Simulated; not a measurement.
# Cu27H5C4N slab: levels of theory, part 2 of 2

The task, for Cu27H5C4N slab: compare levels of theory; the runs are relaxing the atoms and single point.

DFT PBE+D3(BJ), scalar-relativistic, plane waves, PAW, and further levels as typed in the inputs.

### Step 4. Single point: r2SCAN+rVV10

It takes the final geometry of step 2.

input.yaml reads:

```yaml
crystal:
  lattice:
    - [7.668573042, 0.0, 0.0]
    - [3.834286521, 6.6411790651, 0.0]
    - [0.0, 0.0, 22.1742424462]
  atoms:
    - { symbol: Cu, position: [0.1111111111, 0.1111111111, 0.4058763235] }
    - { symbol: Cu, position: [0.4444444444, 0.1111111111, 0.4058763235] }
    - { symbol: Cu, position: [0.7777777778, 0.1111111111, 0.4058763235] }
    - { symbol: Cu, position: [0.1111111111, 0.4444444444, 0.4058763235] }
    - { symbol: Cu, position: [0.4444444445, 0.4444444444, 0.4058763235] }
    - { symbol: Cu, position: [0.7777777778, 0.4444444444, 0.4058763235] }
    - { symbol: Cu, position: [0.1111111111, 0.7777777778, 0.4058763235] }
    - { symbol: Cu, position: [0.4444444444, 0.7777777778, 0.4058763235] }
    - { symbol: Cu, position: [0.7777777778, 0.7777777778, 0.4058763235] }
    - { symbol: Cu, position: [-0.1121770816, 0.2225357541, 0.4978891304] }
    - { symbol: Cu, position: [0.2229746608, 0.2225357541, 0.4978891304] }
    - { symbol: Cu, position: [0.5551142694, 0.2231047946, 0.498655674] }
    - { symbol: Cu, position: [-0.1109298563, 0.555193046, 0.4976657988] }
    - { symbol: Cu, position: [0.2222904335, 0.5544727011, 0.4978474469] }
    - { symbol: Cu, position: [0.5565701988, 0.5544727011, 0.4978474469] }
    - { symbol: Cu, position: [-0.1108251859, 0.8890602642, 0.4975391241] }
    - { symbol: Cu, position: [0.2217141029, 0.8899051276, 0.496744194] }
    - { symbol: Cu, position: [0.555098255, 0.8890602642, 0.4975391241] }
    - { symbol: Cu, position: [0.0011257755, -0.0008121299, 0.5893382962] }
    - { symbol: Cu, position: [0.3330196877, -0.0008121299, 0.5893382962] }
    - { symbol: Cu, position: [0.6680137853, -0.0026942372, 0.5890472992] }
    - { symbol: Cu, position: [1.97968e-05, 0.3332937398, 0.5893673749] }
    - { symbol: Cu, position: [0.3315175687, 0.3329382016, 0.5909747384] }
    - { symbol: Cu, position: [0.6688775631, 0.3329382016, 0.5909747384] }
    - { symbol: Cu, position: [-0.0011401983, 0.6673684807, 0.5894853196] }
    - { symbol: Cu, position: [0.3312346731, 0.6708639871, 0.587051822] }
    - { symbol: Cu, position: [0.667105051, 0.6673684807, 0.5894853196] }
    - { symbol: "N", position: [0.3695674893, 0.5941983547, 0.7162471117] }
    - { symbol: C, position: [0.2816833917, 0.4758571411, 0.7137812896] }
    - { symbol: C, position: [0.4353708231, 0.2760003241, 0.712207542] }
    - { symbol: C, position: [0.6219621861, 0.2760003241, 0.712207542] }
    - { symbol: C, position: [0.5757928005, 0.4758571411, 0.7137812896] }
    - { symbol: H, position: [0.2938606862, 0.745611961, 0.7093058786] }
    - { symbol: H, position: [0.119509472, 0.5414811936, 0.7144900512] }
    - { symbol: H, position: [0.4158841777, 0.1453828779, 0.7127934756] }
    - { symbol: H, position: [0.7720662777, 0.1453828779, 0.7127934756] }
    - { symbol: H, position: [0.6723426677, 0.5414811936, 0.7144900512] }
scf:
  occupations: { method: gaussian, width: 0.1 }
output:
  forces: true
hamiltonian:
  xc: r2scan
  dispersion: rvv10
kpoints:
  mp_grid: { grid: [4, 4, 1] }
efield:
  axis: 3
  dipole_correction: true
```

Started as:

```sh
$ dft run input.yaml --threads 8 --pin off --max-ram 16384MiB --backend cpu --events-out ev --progress --plain --runs-dir out
```

Output (excerpt; [...] marks lines left out):

```text
Warning: RAYON_NUM_THREADS=8 ignored (pool sized by the plan → 8); use --threads N
[...]
Pseudopotentials: kind: paw
Pseudopotential: Cu, paw, valence charge 19, recommended cutoff 500 eV (meta_gga), Cu.paw
Pseudopotential: N, paw, valence charge 5, recommended cutoff 500 eV (meta_gga), N.paw
Pseudopotential: C, paw, valence charge 4, recommended cutoff 500 eV (meta_gga), C.paw
Pseudopotential: H, paw, valence charge 1, recommended cutoff 500 eV (meta_gga), H.paw
Functional definition: r2SCAN+rVV10
[...]
Crystal: 37 atoms, lattice volume = 1129.298 Å³
Basis set: ecut = 500 eV, 28485 PW (Γ), exchange–correlation on 256×256×768 points (64 copies of the dense FFT grid, shifted against one another)
Bands: 307, of which v1, the nominal top of the filled ones, is band 270 counted from 1 (269 counted from 0)
Symmetry: 2 space group operations
[...]
SCF converged after 15 iterations
Free energy (F): -180473.706715 eV
[...]
E sigma→0 (E₀):  -180473.636137 eV
Entropy (-TS):   -0.141156 eV (-3.815 meV/atom)
Fermi energy:    2.223552 eV
Dipole field:    D = 0.053680 V/Å  (p = 0.335014 e·Å, saw-weighted, corrected)
Work function:   Φ+ = 3.6811 eV   Φ− = 4.8714 eV
Levels:          The Fermi level and band energies are counted from a zero that moves with the ramp; work functions are not
[...]
--- Forces (eV/Å), atoms counted from 1 ---
  atom   1  Cu     0.00000000     0.02080550     0.15791223
  atom   2  Cu     0.00594622     0.00635745     0.19129658
  atom   3  Cu    -0.00594622     0.00635745     0.19129658
  atom   4  Cu    -0.00022202     0.00203704     0.16420761
  atom   5  Cu     0.00000000    -0.00208944     0.17358537
  atom   6  Cu     0.00022202     0.00203704     0.16420761
  atom   7  Cu    -0.01042480    -0.01543196     0.14963224
  atom   8  Cu     0.01042480    -0.01543196     0.14963224
[...]
```

Wall time 3.2 min (8 threads of Arm Neoverse V1, shared host); peak memory 11 GiB.

### Step 5. Single point: r2SCAN

It takes the final geometry of step 2.

input.yaml: that of step 4 with these lines changed.

```diff
@@ -49,3 +49,2 @@
   xc: r2scan
-  dispersion: rvv10
 kpoints:
```

Started as:

```sh
$ dft run input.yaml --threads 8 --pin off --max-ram 16384MiB --backend cpu --events-out ev --progress --plain --runs-dir out
```

Output (excerpt; [...] marks lines left out):

```text
Warning: RAYON_NUM_THREADS=8 ignored (pool sized by the plan → 8); use --threads N
[...]
[... 5 set-up lines as earlier in the session ...]
Functional definition: r2SCAN
[...]
Crystal: 37 atoms, lattice volume = 1129.298 Å³
Basis set: ecut = 500 eV, 28485 PW (Γ), exchange–correlation on 240×240×648 points (64 copies of the dense FFT grid, shifted against one another)
Bands: 307, of which v1, the nominal top of the filled ones, is band 270 counted from 1 (269 counted from 0)
[... 1 set-up line as earlier in the session ...]
[...]
SCF converged after 15 iterations
Free energy (F): -180504.523857 eV
[...]
E sigma→0 (E₀):  -180504.453494 eV
Entropy (-TS):   -0.140726 eV (-3.803 meV/atom)
Fermi energy:    2.265763 eV
Dipole field:    D = 0.052596 V/Å  (p = 0.328246 e·Å, saw-weighted, corrected)
Work function:   Φ+ = 3.6354 eV   Φ− = 4.8016 eV
Levels:          The Fermi level and band energies are counted from a zero that moves with the ramp; work functions are not
[...]
--- Forces (eV/Å), atoms counted from 1 ---
  atom   1  Cu     0.00000000     0.02079337     0.10826428
  atom   2  Cu     0.00587946     0.00617832     0.14104323
  atom   3  Cu    -0.00587946     0.00617832     0.14104323
  atom   4  Cu    -0.00042563     0.00192156     0.11399515
  atom   5  Cu     0.00000000    -0.00225372     0.12359576
  atom   6  Cu     0.00042563     0.00192156     0.11399515
  atom   7  Cu    -0.01053177    -0.01513205     0.09912197
  atom   8  Cu     0.01053177    -0.01513205     0.09912197
[...]
```

It took 2.3 min on 8 threads of Arm Neoverse V1, shared host; peak memory 12 GiB.

### Step 6. Single point: PBE+D4

It takes the final geometry of step 2.

input.yaml: that of step 5 with these lines changed.

```diff
@@ -48,3 +48,4 @@
 hamiltonian:
-  xc: r2scan
+  xc: pbe
+  dispersion: d4
 kpoints:
```

Started as:

```sh
$ dft run input.yaml --threads 8 --pin off --max-ram 16384MiB --backend cpu --events-out ev --progress --plain --runs-dir out
```

Output (excerpt; [...] marks lines left out):

```text
[...]
SCF converged after 15 iterations
Free energy (F): -180350.152401 eV
[...]
E sigma→0 (E₀):  -180350.079984 eV
Entropy (-TS):   -0.144835 eV (-3.914 meV/atom)
Fermi energy:    2.331455 eV
Dipole field:    D = 0.049772 V/Å  (p = 0.310623 e·Å, saw-weighted, corrected)
Work function:   Φ+ = 3.6599 eV   Φ− = 4.7636 eV
Levels:          The Fermi level and band energies are counted from a zero that moves with the ramp; work functions are not
[...]
--- Forces (eV/Å), atoms counted from 1 ---
  atom   1  Cu     0.00000000     0.02422022     0.00291978
  atom   2  Cu     0.00946761     0.00928440     0.03970661
  atom   3  Cu    -0.00946761     0.00928440     0.03970661
  atom   4  Cu     0.00091157     0.00195822     0.01077731
  atom   5  Cu     0.00000000    -0.00456281     0.02536445
  atom   6  Cu    -0.00091157     0.00195822     0.01077731
  atom   7  Cu    -0.01149967    -0.01813571    -0.00650395
  atom   8  Cu     0.01149967    -0.01813571    -0.00650395
[...]
```

Wall time 74 s (8 threads of Arm Neoverse V1, shared host); peak memory 8.2 GiB.

### Step 7. Results

This closing draws on all 2 parts.

```
step         level  energy (eV)  gap on the mesh (eV)     time
   2    PBE+D3(BJ)  -180349.692                  0.00   11 min
   3           PBE  -180338.164                   n/a     75 s
   4  r2SCAN+rVV10  -180473.636                   n/a  3.2 min
   5        r2SCAN  -180504.453                   n/a  2.3 min
   6        PBE+D4  -180350.080                   n/a     74 s
```

Totals of different systems or levels have different zeros; only balanced differences at one level mean anything.

What this shows: The final runs have no spin polarisation, so no magnetic state was tried and one may lie lower.
